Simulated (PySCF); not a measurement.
# Si3H8O2: core binding energies at several levels of theory, part 2 of 4

PySCF 2.14.0. Atoms count from 0. The steps go on from the part before.

## 5. Core holes by ΔSCF: PBE0, X2C

What the job is given:

```
{"job": {"kind": "xps", "xc": "PBE0"}, "charge": 0, "multiplicity": 1}
O     -1.129698     1.353921     0.471874
Si    -2.037060     0.034805     0.018397
O     -0.939914    -1.097011    -0.444578
Si     0.702023    -1.399904    -0.354133
Si     1.935722     0.552488     0.079646
H     -1.558953     2.197450     0.635933
H     -2.844531    -0.481235     1.160586
H     -2.931546     0.361711    -1.128449
H      0.955869    -2.414076     0.716712
H      1.128891    -1.995812    -1.656110
H      3.386323     0.191570    -0.048422
H      1.634016     1.616318    -0.924261
H      1.705411     1.064608     1.462367
```

Method: delta-SCF UKS PBE0, pcX-2 on the ionised atom, pcseg-1 elsewhere, spin-free X2C.

The program printed:

```text
ground state, core basis on atom 0 (O), 153 functions
  cycle   1  E = -1024.88301922  |g| = 9.44e-01
  cycle   2  E = -1024.58403202  |g| = 1.56e+00
  cycle   3  E = -1025.04218465  |g| = 6.82e-02
  cycle   4  E = -1025.04289850  |g| = 4.55e-02
  cycle   5  E = -1025.04327202  |g| = 1.20e-02
  cycle   6  E = -1025.04330205  |g| = 1.36e-03
  cycle   7  E = -1025.04330221  |g| = 3.43e-04
  E(ground) = -1025.04337642 Eh
hole in O 1s of atom 0
  cycle   1  E = -1004.45903191  |g| = 2.23e+00
  cycle   2  E = -1004.31276325  |g| = 1.98e+00
  cycle   3  E = -1005.24537057  |g| = 2.85e-01
  cycle   4  E = -1005.25833478  |g| = 1.67e-01
  cycle   5  E = -1005.26866350  |g| = 2.74e-02
  cycle   6  E = -1005.26894093  |g| = 3.01e-03
  cycle   7  E = -1005.26894610  |g| = 1.01e-03
  cycle   8  E = -1005.26894760  |g| = 3.65e-04
  E(ion) = -1005.26901769 Eh   <S^2> = 0.7577   hole on atom = 1.000   binding energy = 538.088 eV
ground state, core basis on atom 1 (Si), 164 functions
  cycle   1  E = -1025.09264517  |g| = 2.16e-01
  cycle   2  E = -1025.09243135  |g| = 7.26e-02
  cycle   3  E = -1025.09231517  |g| = 7.31e-02
  cycle   4  E = -1025.09326932  |g| = 9.71e-03
  cycle   5  E = -1025.09328355  |g| = 1.28e-03
  cycle   6  E = -1025.09328365  |g| = 3.65e-04
  E(ground) = -1025.09357831 Eh
hole in Si 1s of atom 1
  cycle   1  E = -956.19594298  |g| = 4.38e+00
  cycle   2  E = -956.63184935  |g| = 1.88e+00
  cycle   3  E = -957.08426095  |g| = 6.34e-01
  cycle   4  E = -957.22053298  |g| = 3.07e-01
  cycle   5  E = -957.25393992  |g| = 7.31e-02
  cycle   6  E = -957.25635591  |g| = 1.13e-02
  cycle   7  E = -957.25637787  |g| = 8.20e-03
  cycle   8  E = -957.25640376  |g| = 6.34e-04
  cycle   9  E = -957.25640262  |g| = 1.57e-04
  E(ion) = -957.25667791 Eh   <S^2> = 0.7517   hole on atom = 1.000   binding energy = 1845.936 eV
hole in Si 2p of atom 1
  cycle   1  E = -1020.81371107  |g| = 1.23e+00
  cycle   2  E = -1020.87639326  |g| = 9.15e-01
  cycle   3  E = -1021.10459578  |g| = 2.53e-01
  cycle   4  E = -1021.12704170  |g| = 9.44e-02
  cycle   5  E = -1021.13020331  |g| = 2.22e-02
  cycle   6  E = -1021.13042392  |g| = 6.38e-03
  cycle   7  E = -1021.13043880  |g| = 1.52e-03
  cycle   8  E = -1021.13043807  |g| = 3.56e-04
  E(ion) = -1021.13071212 Eh   <S^2> = 0.7525   hole on atom = 1.003   binding energy = 107.835 eV
  2p3/2 = 107.668 eV   2p1/2 = 108.288 eV
ground state, core basis on atom 2 (O), 153 functions
  cycle   1  E = -1025.04641568  |g| = 9.47e-02
  cycle   2  E = -1025.04609663  |g| = 5.77e-02
  cycle   3  E = -1025.04628714  |g| = 4.93e-02
  cycle   4  E = -1025.04670177  |g| = 2.64e-03
  cycle   5  E = -1025.04670502  |g| = 2.44e-04
  E(ground) = -1025.04670118 Eh
hole in O 1s of atom 2
  cycle   1  E = -1004.47352251  |g| = 2.24e+00
  cycle   2  E = -1004.23668361  |g| = 2.06e+00
  cycle   3  E = -1005.28477003  |g| = 2.83e-01
  cycle   4  E = -1005.30742674  |g| = 7.31e-02
  cycle   5  E = -1005.30914274  |g| = 3.59e-02
  cycle   6  E = -1005.30960694  |g| = 4.51e-03
  cycle   7  E = -1005.30961955  |g| = 1.11e-03
  cycle   8  E = -1005.30962076  |g| = 2.89e-04
  E(ion) = -1005.30959436 Eh   <S^2> = 0.7579   hole on atom = 1.000   binding energy = 537.074 eV
ground state, core basis on atom 3 (Si), 164 functions
  cycle   1  E = -1025.08179303  |g| = 2.22e-01
  cycle   2  E = -1025.08017887  |g| = 1.25e-01
  cycle   3  E = -1025.08086038  |g| = 1.06e-01
  cycle   4  E = -1025.08295288  |g| = 7.98e-03
  cycle   5  E = -1025.08296510  |g| = 1.50e-03
  cycle   6  E = -1025.08296544  |g| = 3.73e-04
  E(ground) = -1025.08304846 Eh
hole in Si 1s of atom 3
  cycle   1  E = -956.20535752  |g| = 4.38e+00
  cycle   2  E = -956.60426031  |g| = 1.90e+00
  cycle   3  E = -957.12481862  |g| = 5.53e-01
  cycle   4  E = -957.26302950  |g| = 2.38e-01
  cycle   5  E = -957.28333132  |g| = 1.04e-01
  cycle   6  E = -957.28794520  |g| = 7.11e-03
  cycle   7  E = -957.28796397  |g| = 2.83e-03
  cycle   8  E = -957.28796718  |g| = 1.14e-03
  cycle   9  E = -957.28796703  |g| = 1.99e-04
  E(ion) = -957.28797984 Eh   <S^2> = 0.7519   hole on atom = 1.000   binding energy = 1844.798 eV
hole in Si 2p of atom 3
  cycle   1  E = -1020.81838537  |g| = 1.22e+00
  cycle   2  E = -1020.84442058  |g| = 9.35e-01
  cycle   3  E = -1021.13386811  |g| = 1.76e-01
  cycle   4  E = -1021.14742276  |g| = 9.45e-02
  cycle   5  E = -1021.15029209  |g| = 3.47e-02
  cycle   6  E = -1021.15086775  |g| = 2.00e-03
  cycle   7  E = -1021.15086869  |g| = 1.32e-03
  cycle   8  E = -1021.15086923  |g| = 4.68e-04
  E(ion) = -1021.15089321 Eh   <S^2> = 0.7522   hole on atom = 1.002   binding energy = 106.999 eV
  2p3/2 = 106.753 eV   2p1/2 = 107.370 eV
ground state, core basis on atom 4 (Si), 164 functions
  cycle   1  E = -1025.07489912  |g| = 2.07e-01
  cycle   2  E = -1025.07495566  |g| = 2.25e-02
  cycle   3  E = -1025.07493363  |g| = 2.11e-02
  cycle   4  E = -1025.07500259  |g| = 6.90e-03
  cycle   5  E = -1025.07501293  |g| = 4.70e-04
  E(ground) = -1025.07508835 Eh
hole in Si 1s of atom 4
  cycle   1  E = -956.23009607  |g| = 4.38e+00
  cycle   2  E = -956.73444258  |g| = 1.84e+00
  cycle   3  E = -957.21367792  |g| = 4.50e-01
  cycle   4  E = -957.29574200  |g| = 2.12e-01
  cycle   5  E = -957.31377201  |g| = 8.54e-02
  cycle   6  E = -957.31672573  |g| = 4.32e-03
  cycle   7  E = -957.31673691  |g| = 1.43e-03
  cycle   8  E = -957.31673791  |g| = 4.94e-04
  E(ion) = -957.31676711 Eh   <S^2> = 0.7520   hole on atom = 1.000   binding energy = 1843.798 eV
hole in Si 2p of atom 4
  cycle   1  E = -1020.83950595  |g| = 1.22e+00
  cycle   2  E = -1020.92720118  |g| = 8.75e-01
  cycle   3  E = -1021.16502871  |g| = 1.26e-01
  cycle   4  E = -1021.17019106  |g| = 9.71e-02
  cycle   5  E = -1021.17360326  |g| = 2.28e-02
  cycle   6  E = -1021.17386920  |g| = 1.69e-03
  cycle   7  E = -1021.17386989  |g| = 8.36e-04
  cycle   8  E = -1021.17386989  |g| = 4.13e-04
  E(ion) = -1021.17391050 Eh   <S^2> = 0.7533   hole on atom = 1.002   binding energy = 106.156 eV
  2p3/2 = 105.945 eV   2p1/2 = 106.561 eV
```

Run time: 55 s. Hardware: 1 thread of Arm Neoverse V1, shared host; peak memory 0.74 GiB.

Binding energies by hole, beside the orbital energy of the ground state; the difference holds orbital relaxation and, for a density functional, its self-interaction error:

```
       hole  stands for                   environment  ΔSCF (eV; 2p as the shell's mean)  −ε (eV)   ⟨S²⟩
  O1s on O0          O0        oxygen bonded to Si, H                             538.09    523.3  0.758
Si1s on Si1         Si1    silicon bonded to 2 O, 2 H                            1845.94   1807.8  0.752
Si2p on Si1         Si1    silicon bonded to 2 O, 2 H                             107.87    100.5  0.753
  O1s on O2          O2         oxygen bonded to 2 Si                             537.07    523.0  0.758
Si1s on Si3         Si3  silicon bonded to O, Si, 2 H                            1844.80   1807.2  0.752
Si2p on Si3         Si3  silicon bonded to O, Si, 2 H                             106.96    100.0  0.752
Si1s on Si4         Si4     silicon bonded to Si, 3 H                            1843.80   1806.3  0.752
Si2p on Si4         Si4     silicon bonded to Si, 3 H                             106.15     99.2  0.753
```

With the spin-orbit splitting: Si1 2p3/2 107.67, 2p1/2 108.29 eV; Si3 2p3/2 106.75, 2p1/2 107.37 eV; Si4 2p3/2 105.95, 2p1/2 106.56 eV. The table gives each 2p level as the mean over the whole 2p shell (two parts 2p3/2, one part 2p1/2), which differs a little from the single hole in the log.

## 6. Core-electron binding energies: PBE, X2C

The job, as its differences from that of step 5:

```diff
@@ -1,2 +1,2 @@
-{"job": {"kind": "xps", "xc": "PBE0"}, "charge": 0, "multiplicity": 1}
+{"job": {"kind": "xps", "xc": "PBE"}, "charge": 0, "multiplicity": 1}
 O     -1.129698     1.353921     0.471874
```

Level: delta-SCF UKS PBE, pcX-2 on the ionised atom, pcseg-1 elsewhere, spin-free X2C.

The program printed:

```text
ground state, core basis on atom 0 (O), 153 functions
  cycle   1  E = -1024.73404827  |g| = 1.12e+00
  cycle   2  E = -1023.59288995  |g| = 2.60e+00
  cycle   3  E = -1024.95167811  |g| = 1.60e-01
  cycle   4  E = -1024.95541099  |g| = 1.32e-01
  cycle   5  E = -1024.95879889  |g| = 4.38e-02
  cycle   6  E = -1024.95920341  |g| = 7.09e-03
  cycle   7  E = -1024.95921964  |g| = 1.33e-03
  cycle   8  E = -1024.95922250  |g| = 3.12e-04
  E(ground) = -1024.95930258 Eh
hole in O 1s of atom 0
  cycle   1  E = -1004.38363291  |g| = 2.25e+00
  cycle   2  E = -1002.10165272  |g| = 2.73e+00
  cycle   3  E = -1004.94422682  |g| = 6.99e-01
  cycle   4  E = -1005.09110277  |g| = 4.97e-01
  cycle   5  E = -1005.16929831  |g| = 2.61e-01
  cycle   6  E = -1005.19473294  |g| = 4.46e-02
  cycle   7  E = -1005.19620057  |g| = 9.74e-03
  cycle   8  E = -1005.19625491  |g| = 1.80e-03
  cycle   9  E = -1005.19625710  |g| = 6.06e-04
  cycle  10  E = -1005.19625714  |g| = 9.68e-05
  E(ion) = -1005.19632799 Eh   <S^2> = 0.7563   hole on atom = 1.000   binding energy = 537.778 eV
ground state, core basis on atom 1 (Si), 164 functions
  cycle   1  E = -1025.00875207  |g| = 2.75e-01
  cycle   2  E = -1025.00800875  |g| = 9.71e-02
  cycle   3  E = -1025.00652597  |g| = 1.27e-01
  cycle   4  E = -1025.00940796  |g| = 2.56e-02
  cycle   5  E = -1025.00952191  |g| = 3.96e-03
  cycle   6  E = -1025.00952571  |g| = 1.56e-03
  cycle   7  E = -1025.00952750  |g| = 1.32e-04
  E(ground) = -1025.00989344 Eh
hole in Si 1s of atom 1
  cycle   1  E = -956.14691276  |g| = 4.42e+00
  cycle   2  E = -952.04770346  |g| = 3.17e+00
  cycle   3  E = -930.95826668  |g| = 4.89e+00
  cycle   4  E = -956.59779733  |g| = 1.06e+00
  cycle   5  E = -956.86191813  |g| = 9.57e-01
  cycle   6  E = -957.20266779  |g| = 1.69e-01
  cycle   7  E = -957.21256063  |g| = 1.16e-01
  cycle   8  E = -957.21714334  |g| = 5.55e-02
  cycle   9  E = -957.21847231  |g| = 7.15e-03
  cycle  10  E = -957.21850643  |g| = 1.22e-03
  cycle  11  E = -957.21850629  |g| = 3.00e-04
  E(ion) = -957.21884578 Eh   <S^2> = 0.7513   hole on atom = 1.000   binding energy = 1844.688 eV
hole in Si 2p of atom 1
  cycle   1  E = -1020.74046711  |g| = 1.24e+00
  cycle   2  E = -1018.46995924  |g| = 1.98e+00
  cycle   3  E = -1020.84366263  |g| = 5.37e-01
  cycle   4  E = -1021.05116126  |g| = 1.50e-01
  cycle   5  E = -1021.04163544  |g| = 2.29e-01
  cycle   6  E = -1021.06121215  |g| = 3.35e-02
  cycle   7  E = -1021.06191246  |g| = 8.46e-03
  cycle   8  E = -1021.06194699  |g| = 4.67e-03
  cycle   9  E = -1021.06195226  |g| = 1.38e-03
  cycle  10  E = -1021.06195403  |g| = 2.06e-04
  E(ion) = -1021.06228995 Eh   <S^2> = 0.7516   hole on atom = 1.002   binding energy = 107.420 eV
  2p3/2 = 107.257 eV   2p1/2 = 107.885 eV
ground state, core basis on atom 2 (O), 153 functions
  cycle   1  E = -1024.96158843  |g| = 1.19e-01
  cycle   2  E = -1024.96013940  |g| = 1.01e-01
  cycle   3  E = -1024.96056125  |g| = 9.20e-02
  cycle   4  E = -1024.96204946  |g| = 7.65e-03
  cycle   5  E = -1024.96206535  |g| = 8.65e-04
  cycle   6  E = -1024.96206896  |g| = 3.19e-04
  E(ground) = -1024.96201137 Eh
hole in O 1s of atom 2
  cycle   1  E = -1004.39639728  |g| = 2.26e+00
  cycle   2  E = -1003.51178934  |g| = 2.49e+00
  cycle   3  E = -1005.15323460  |g| = 4.47e-01
  cycle   4  E = -1005.21043866  |g| = 2.12e-01
  cycle   5  E = -1005.23139301  |g| = 9.77e-02
  cycle   6  E = -1005.23467279  |g| = 2.25e-02
  cycle   7  E = -1005.23498466  |g| = 3.27e-03
  cycle   8  E = -1005.23498980  |g| = 6.53e-04
  cycle   9  E = -1005.23498986  |g| = 1.40e-04
  E(ion) = -1005.23490332 Eh   <S^2> = 0.7564   hole on atom = 1.000   binding energy = 536.802 eV
ground state, core basis on atom 3 (Si), 164 functions
  cycle   1  E = -1024.99807260  |g| = 2.80e-01
  cycle   2  E = -1024.99353081  |g| = 1.83e-01
  cycle   3  E = -1024.99119851  |g| = 2.09e-01
  cycle   4  E = -1024.99941510  |g| = 2.05e-02
  cycle   5  E = -1024.99949399  |g| = 4.70e-03
  cycle   6  E = -1024.99950067  |g| = 1.64e-03
  cycle   7  E = -1024.99950021  |g| = 3.39e-04
  E(ground) = -1024.99958430 Eh
hole in Si 1s of atom 3
  cycle   1  E = -956.15523961  |g| = 4.42e+00
  cycle   2  E = -954.32414057  |g| = 2.75e+00
  cycle   3  E = -948.62760535  |g| = 2.96e+00
  cycle   4  E = -957.07235335  |g| = 5.72e-01
  cycle   5  E = -957.11904240  |g| = 5.65e-01
  cycle   6  E = -957.22918534  |g| = 1.86e-01
  cycle   7  E = -957.24706566  |g| = 3.30e-02
  cycle   8  E = -957.24748518  |g| = 1.86e-02
  cycle   9  E = -957.24761498  |g| = 5.57e-03
  cycle  10  E = -957.24762879  |g| = 6.53e-04
  cycle  11  E = -957.24763048  |g| = 1.19e-04
  E(ion) = -957.24762622 Eh   <S^2> = 0.7514   hole on atom = 1.000   binding energy = 1843.625 eV
hole in Si 2p of atom 3
  cycle   1  E = -1020.74372443  |g| = 1.23e+00
  cycle   2  E = -1018.87900020  |g| = 1.79e+00
  cycle   3  E = -1020.74425388  |g| = 7.94e-01
  cycle   4  E = -1021.04676067  |g| = 2.33e-01
  cycle   5  E = -1021.06122955  |g| = 2.16e-01
  cycle   6  E = -1021.07778443  |g| = 6.80e-02
  cycle   7  E = -1021.07959801  |g| = 1.83e-02
  cycle   8  E = -1021.07973902  |g| = 2.51e-03
  cycle   9  E = -1021.07974375  |g| = 5.34e-04
  cycle  10  E = -1021.07974410  |g| = 1.30e-04
  E(ion) = -1021.07975651 Eh   <S^2> = 0.7514   hole on atom = 1.002   binding energy = 106.664 eV
  2p3/2 = 106.405 eV   2p1/2 = 107.031 eV
ground state, core basis on atom 4 (Si), 164 functions
  cycle   1  E = -1024.99173472  |g| = 2.66e-01
  cycle   2  E = -1024.99175214  |g| = 3.98e-02
  cycle   3  E = -1024.99156624  |g| = 4.53e-02
  cycle   4  E = -1024.99190630  |g| = 1.81e-02
  cycle   5  E = -1024.99196636  |g| = 2.49e-03
  cycle   6  E = -1024.99196899  |g| = 4.29e-04
  E(ground) = -1024.99203910 Eh
hole in Si 1s of atom 4
  cycle   1  E = -956.17914286  |g| = 4.42e+00
  cycle   2  E = -954.39120800  |g| = 2.65e+00
  cycle   3  E = -945.34272837  |g| = 2.46e+00
  cycle   4  E = -955.53830807  |g| = 1.08e+00
  cycle   5  E = -957.19803860  |g| = 3.78e-01
  cycle   6  E = -957.21499732  |g| = 3.24e-01
  cycle   7  E = -957.26869526  |g| = 9.68e-02
  cycle   8  E = -957.27306369  |g| = 4.97e-02
  cycle   9  E = -957.27451061  |g| = 2.88e-02
  cycle  10  E = -957.27490913  |g| = 8.39e-03
  cycle  11  E = -957.27495123  |g| = 1.72e-03
  cycle  12  E = -957.27495361  |g| = 3.88e-04
  E(ion) = -957.27497118 Eh   <S^2> = 0.7515   hole on atom = 1.000   binding energy = 1842.675 eV
hole in Si 2p of atom 4
  cycle   1  E = -1020.76456518  |g| = 1.23e+00
  cycle   2  E = -1019.94956186  |g| = 1.44e+00
  cycle   3  E = -1020.97484451  |g| = 4.39e-01
  cycle   4  E = -1021.07642322  |g| = 2.57e-01
  cycle   5  E = -1021.09642913  |g| = 1.11e-01
  cycle   6  E = -1021.10192974  |g| = 1.87e-02
  cycle   7  E = -1021.10206354  |g| = 1.20e-02
  cycle   8  E = -1021.10211876  |g| = 1.89e-03
  cycle   9  E = -1021.10212061  |g| = 5.83e-04
  cycle  10  E = -1021.10212112  |g| = 2.05e-04
  E(ion) = -1021.10215177 Eh   <S^2> = 0.7520   hole on atom = 1.002   binding energy = 105.849 eV
  2p3/2 = 105.635 eV   2p1/2 = 106.258 eV
```

Wall time 28 s (1 thread of Arm Neoverse V1, shared host); peak memory 0.62 GiB.

Binding energies by hole, beside the orbital energy of the ground state; the difference holds orbital relaxation and, for a density functional, its self-interaction error:

```csv
hole,stands for,environment,ΔSCF (eV; 2p as the shell's mean),−ε (eV),⟨S²⟩
O1s on O0,O0,"oxygen bonded to Si, H",537.78,510.9,0.756
Si1s on Si1,Si1,"silicon bonded to 2 O, 2 H",1844.69,1784.5,0.751
Si2p on Si1,Si1,"silicon bonded to 2 O, 2 H",107.47,95.0,0.752
O1s on O2,O2,oxygen bonded to 2 Si,536.80,510.6,0.756
Si1s on Si3,Si3,"silicon bonded to O, Si, 2 H",1843.62,1784.0,0.751
Si2p on Si3,Si3,"silicon bonded to O, Si, 2 H",106.61,94.5,0.751
Si1s on Si4,Si4,"silicon bonded to Si, 3 H",1842.68,1783.2,0.752
Si2p on Si4,Si4,"silicon bonded to Si, 3 H",105.84,93.8,0.752
```

With the spin-orbit splitting: Si1 2p3/2 107.26, 2p1/2 107.89 eV; Si3 2p3/2 106.41, 2p1/2 107.03 eV; Si4 2p3/2 105.63, 2p1/2 106.26 eV. The table gives each 2p level as the mean over the whole 2p shell (two parts 2p3/2, one part 2p1/2), which differs a little from the single hole in the log.

[end of part 2 of 4]
